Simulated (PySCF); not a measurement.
# C9H18: NMR shifts in solvents, part 2 of 2

PySCF 2.14.0. Atoms count from 0. The steps go on from the part before.

### Step 5. Shielding tensors: WP04/pcSseg-1 in chloroform

What the job is given:

```
{"job": {"kind": "nmr", "xc": "WP04", "basis": "pcSseg-1", "solvent": "chloroform", "pop": false}, "charge": 0, "multiplicity": 1}
C      3.818424    -0.309551     0.118149
C      2.369658    -0.591328    -0.247575
C      1.400643     0.441965     0.312661
C     -0.056008     0.272240    -0.112728
C     -0.902612     1.468304     0.327111
C     -2.363938     1.333312    -0.085444
C     -2.969700     0.032397     0.429195
C     -2.142546    -1.169514    -0.012390
C     -0.680763    -1.027768     0.399399
H      4.144513     0.670731    -0.265516
H      4.498467    -1.070761    -0.293607
H      3.958537    -0.295213     1.211131
H      2.093834    -1.597598     0.109826
H      2.263909    -0.625029    -1.346693
H      1.454804     0.434948     1.417669
H      1.740128     1.447973     0.006200
H     -0.081536     0.238209    -1.220454
H     -0.472841     2.398414    -0.081184
H     -0.840408     1.558179     1.428047
H     -2.944393     2.198538     0.274106
H     -2.431373     1.352411    -1.188425
H     -3.004826     0.061413     1.533599
H     -4.012998    -0.069880     0.088704
H     -2.565019    -2.100846     0.398764
H     -2.200053    -1.263736    -1.112122
H     -0.608320    -1.039854     1.503545
H     -0.105455    -1.897005     0.043227
```

Level: GIAO WP04/pcSseg-1 NMR shielding, non-relativistic, IEF-PCM chloroform.

Output:

```text
coarse grid: 20936 points
cycle   1  E = -362.9382588285  dE =  5.156e-01  |g| = 8.211e-01  |ddm| = 4.569e+00
cycle   2  E = -362.8175069318  dE =  1.208e-01  |g| = 1.062e+00  |ddm| = 1.665e+00
cycle   3  E = -363.1231466035  dE = -3.056e-01  |g| = 7.479e-02  |ddm| = 1.025e+00
cycle   4  E = -363.1241713354  dE = -1.025e-03  |g| = 3.147e-02  |ddm| = 9.873e-02
cycle   5  E = -363.1243891451  dE = -2.178e-04  |g| = 1.014e-02  |ddm| = 3.225e-02
cycle   6  E = -363.1244145924  dE = -2.545e-05  |g| = 1.125e-03  |ddm| = 8.939e-03
cycle   7  E = -363.1244148420  dE = -2.496e-07  |g| = 4.951e-04  |ddm| = 1.135e-03
final grid: 197568 points
cycle   8  E = -363.2117885107  dE = -1.204e-04  |g| = 1.122e-02  |ddm| = 5.178e-02
cycle   9  E = -363.2117657244  dE =  2.279e-05  |g| = 1.461e-02  |ddm| = 2.222e-02
cycle  10  E = -363.2118221046  dE = -5.638e-05  |g| = 6.978e-04  |ddm| = 1.277e-02
cycle  11  E = -363.2118221911  dE = -8.647e-08  |g| = 3.372e-04  |ddm| = 9.710e-04
cycle  12  E = -363.2118222175  dE = -2.641e-08  |g| = 7.951e-05  |ddm| = 3.145e-04
cycle  13  E = -363.2118222190  dE = -1.547e-09  |g| = 1.056e-05  |ddm| = 7.582e-05
cycle  14  E = -363.2118222190  dE = -2.319e-11  |g| = 3.299e-06  |ddm| = 9.580e-06
converged SCF energy = -363.2118222190

GIAO shielding tensors (ppm)
atom      isotropic    diamagn.    paramagn.     s11        s22        s33       span
  0 C      154.602     243.439     -88.837    143.448    147.619    172.740     29.292
  1 C      146.796     249.586    -102.791    133.548    149.833    157.006     23.457
  2 C      130.409     252.865    -122.457    109.603    124.430    157.193     47.590
  3 C      130.982     252.904    -121.923    120.789    131.301    140.856     20.067
  4 C      135.222     251.112    -115.890    126.956    129.467    149.244     22.288
  5 C      142.386     249.072    -106.687    139.021    140.912    147.224      8.203
  6 C      142.554     248.991    -106.437    139.079    142.803    145.781      6.702
  7 C      142.590     249.529    -106.939    139.156    141.195    147.419      8.263
  8 C      138.269     252.799    -114.530    126.104    141.800    146.904     20.800
  9 H       30.706      27.852       2.854     26.758     29.089     36.270      9.512
 10 H       30.453      25.050       5.403     26.197     27.800     37.362     11.165
 11 H       30.738      28.099       2.639     26.757     29.206     36.252      9.495
 12 H       30.196      34.191      -3.995     24.473     32.270     33.845      9.372
 13 H       30.623      33.768      -3.145     25.653     31.315     34.903      9.250
 14 H       30.739      36.034      -5.295     26.804     31.752     33.660      6.856
 15 H       30.560      35.515      -4.956     25.586     31.819     34.274      8.689
 16 H       30.668      38.232      -7.564     27.219     31.083     33.701      6.482
 17 H       30.240      33.353      -3.113     25.434     29.993     35.294      9.860
 18 H       30.710      34.387      -3.677     26.937     30.513     34.681      7.744
 19 H       30.105      27.709       2.396     25.431     28.127     36.756     11.325
 20 H       30.409      31.853      -1.445     26.952     28.591     35.683      8.732
 21 H       30.514      30.443       0.071     27.395     28.257     35.889      8.493
 22 H       30.156      26.351       3.805     25.704     27.943     36.821     11.117
 23 H       30.091      29.185       0.906     25.340     28.304     36.630     11.289
 24 H       30.485      32.651      -2.166     26.842     28.854     35.759      8.917
 25 H       30.932      35.573      -4.641     27.129     30.706     34.960      7.831
 26 H       29.962      35.605      -5.643     24.166     31.000     34.720     10.553
```

Run time: 2.5 min. Hardware: 1 thread, shared host.

This run: δ C2 42.7, C3 42.1, C4 36.4, C5 30.6, H19 1.45, H17 1.45 ppm (means over like atoms).

### Step 6. Shielding tensors: wB97X-D/pcSseg-1 in chloroform

Settings changed since step 5:

```diff
@@ -1,2 +1,2 @@
-{"job": {"kind": "nmr", "xc": "WP04", "basis": "pcSseg-1", "solvent": "chloroform", "pop": false}, "charge": 0, "multiplicity": 1}
+{"job": {"kind": "nmr", "xc": "wB97X-D", "basis": "pcSseg-1", "solvent": "chloroform", "pop": false}, "charge": 0, "multiplicity": 1}
 C      3.818424    -0.309551     0.118149
```

Level: GIAO wB97X-D/pcSseg-1 NMR shielding, non-relativistic, IEF-PCM chloroform.

Output:

```text
coarse grid: 20936 points
cycle   1  E = -353.5674608072  dE =  1.222e+00  |g| = 2.981e-01  |ddm| = 4.374e+00
cycle   2  E = -353.5858597218  dE = -1.840e-02  |g| = 1.927e-01  |ddm| = 4.464e-01
cycle   3  E = -353.5951290626  dE = -9.269e-03  |g| = 3.562e-02  |ddm| = 1.755e-01
cycle   4  E = -353.5954709187  dE = -3.419e-04  |g| = 8.584e-03  |ddm| = 4.333e-02
cycle   5  E = -353.5954876702  dE = -1.675e-05  |g| = 2.118e-03  |ddm| = 9.137e-03
cycle   6  E = -353.5954888754  dE = -1.205e-06  |g| = 3.704e-04  |ddm| = 2.618e-03
final grid: 197568 points
cycle   7  E = -353.6582358775  dE = -3.563e-04  |g| = 5.187e-03  |ddm| = 6.147e-02
cycle   8  E = -353.6582431541  dE = -7.277e-06  |g| = 3.386e-03  |ddm| = 1.327e-02
cycle   9  E = -353.6582458538  dE = -2.700e-06  |g| = 6.229e-04  |ddm| = 3.043e-03
cycle  10  E = -353.6582460177  dE = -1.639e-07  |g| = 1.339e-04  |ddm| = 1.711e-03
cycle  11  E = -353.6582460226  dE = -4.920e-09  |g| = 5.835e-05  |ddm| = 2.509e-04
cycle  12  E = -353.6582460236  dE = -1.019e-09  |g| = 7.424e-06  |ddm| = 9.971e-05
cycle  13  E = -353.6582460236  dE = -2.387e-11  |g| = 2.777e-06  |ddm| = 2.249e-05
converged SCF energy = -353.6582460236

GIAO shielding tensors (ppm)
atom      isotropic    diamagn.    paramagn.     s11        s22        s33       span
  0 C      168.224     242.664     -74.441    156.644    161.532    186.494     29.851
  1 C      161.560     247.360     -85.800    148.155    165.681    170.845     22.690
  2 C      142.600     249.867    -107.267    120.795    136.077    170.928     50.132
  3 C      145.316     248.606    -103.291    132.486    146.327    157.135     24.649
  4 C      148.255     247.611     -99.356    141.264    141.940    161.561     20.296
  5 C      156.562     246.394     -89.832    153.404    156.993    159.290      5.886
  6 C      156.610     246.919     -90.308    153.007    157.468    159.355      6.348
  7 C      156.828     246.442     -89.613    153.316    157.698    159.471      6.154
  8 C      151.574     249.083     -97.509    138.018    157.097    159.608     21.590
  9 H       30.484      27.528       2.955     26.155     28.721     36.575     10.420
 10 H       30.187      25.576       4.610     25.428     27.357     37.775     12.347
 11 H       30.529      27.598       2.931     26.151     28.860     36.575     10.425
 12 H       29.961      32.721      -2.760     23.732     32.134     34.017     10.285
 13 H       30.447      32.422      -1.976     24.991     31.115     35.235     10.245
 14 H       30.596      34.422      -3.826     26.460     31.586     33.742      7.283
 15 H       30.359      34.381      -4.022     25.101     31.574     34.402      9.301
 16 H       30.590      35.571      -4.981     26.854     30.858     34.058      7.204
 17 H       29.973      32.308      -2.335     24.799     29.615     35.505     10.706
 18 H       30.587      32.775      -2.188     26.524     30.315     34.921      8.397
 19 H       29.832      28.403       1.430     24.711     27.663     37.124     12.413
 20 H       30.211      30.588      -0.378     26.420     28.250     35.962      9.542
 21 H       30.337      29.740       0.597     26.913     27.904     36.192      9.279
 22 H       29.885      27.501       2.384     25.003     27.460     37.191     12.189
 23 H       29.812      29.283       0.529     24.600     27.855     36.981     12.381
 24 H       30.301      31.124      -0.823     26.293     28.536     36.073      9.780
 25 H       30.855      33.624      -2.768     26.751     30.531     35.285      8.534
 26 H       29.669      33.771      -4.102     23.416     30.730     34.863     11.447
```

Run time: 3.3 min. Hardware: 1 thread, shared host.

Key values: δ C2 42.7, C3 40.0, C4 35.4, C6 28.7, H17 1.54, H19 1.54 ppm (means over like atoms).

### Step 7. Comparing the runs: NMR shifts

Shifts (ppm) of some atoms, chosen among heavy atoms and hydrogens apart, means over like atoms, with basis size and wall time:

| run | C3 | C6 | C5 | C1 | C0 | H19 | H17 | functions | time |
| --- | --- | --- | --- | --- | --- | --- | --- | --- | --- |
| PBE0/pcSseg-1 in chloroform | 40.7 | 29.4 | 29.3 | 24.1 | 17.0 | 1.60 | 1.59 | 243 | 2.4 min |
| PBE0/pcSseg-1 in tetrahydrofuran | 40.8 | 29.5 | 29.4 | 24.2 | 17.0 | 1.59 | 1.59 | 243 | 2.2 min |
| WP04/pcSseg-1 in chloroform | 42.1 | 30.6 | 30.6 | 26.3 | 18.5 | 1.45 | 1.45 | 243 | 2.5 min |
| wB97X-D/pcSseg-1 in chloroform | 40.0 | 28.7 | 28.6 | 23.7 | 17.1 | 1.54 | 1.54 | 243 | 3.3 min |

### Step 8. Results

The summary covers parts 1 to 2.

| quantity | value |
| --- | --- |
| point group | C1 |
| rotational constants (main isotopes) | 3.75, 0.77, 0.68 GHz |
| ¹³C shifts against TMS (PBE0/pcSseg-1, chloroform, means over atoms taken as alike) | 43.5, 40.7, 36.0, 29.4, 29.3, 24.1, 17.0 ppm |
| ¹H shifts against TMS (PBE0/pcSseg-1, chloroform, means over atoms taken as alike) | 1.60, 1.59, 1.52, 1.19, 1.16, 1.07, 0.96, 0.90, 0.83, 0.66 ppm |
| range of the shift of C3 (PBE0/pcSseg-1 runs) | 40.7 to 40.8 ppm |

Over 3 steps the energy fell by 0.077 eV; of the close pairs, C0–H9 changed most, 1.088 to 1.102 Å. No frequency check was run at this level, so the end point may be a saddle. At PBE0/pcSseg-1: The widest tensor belongs to C2: span 51 ppm, with a paramagnetic part of -108 ppm. At one level, PBE0/pcSseg-1: Across the 2 runs the shift of C3 moves most, between 40.7 (PBE0/pcSseg-1 in chloroform) and 40.8 ppm (PBE0/pcSseg-1 in tetrahydrofuran).
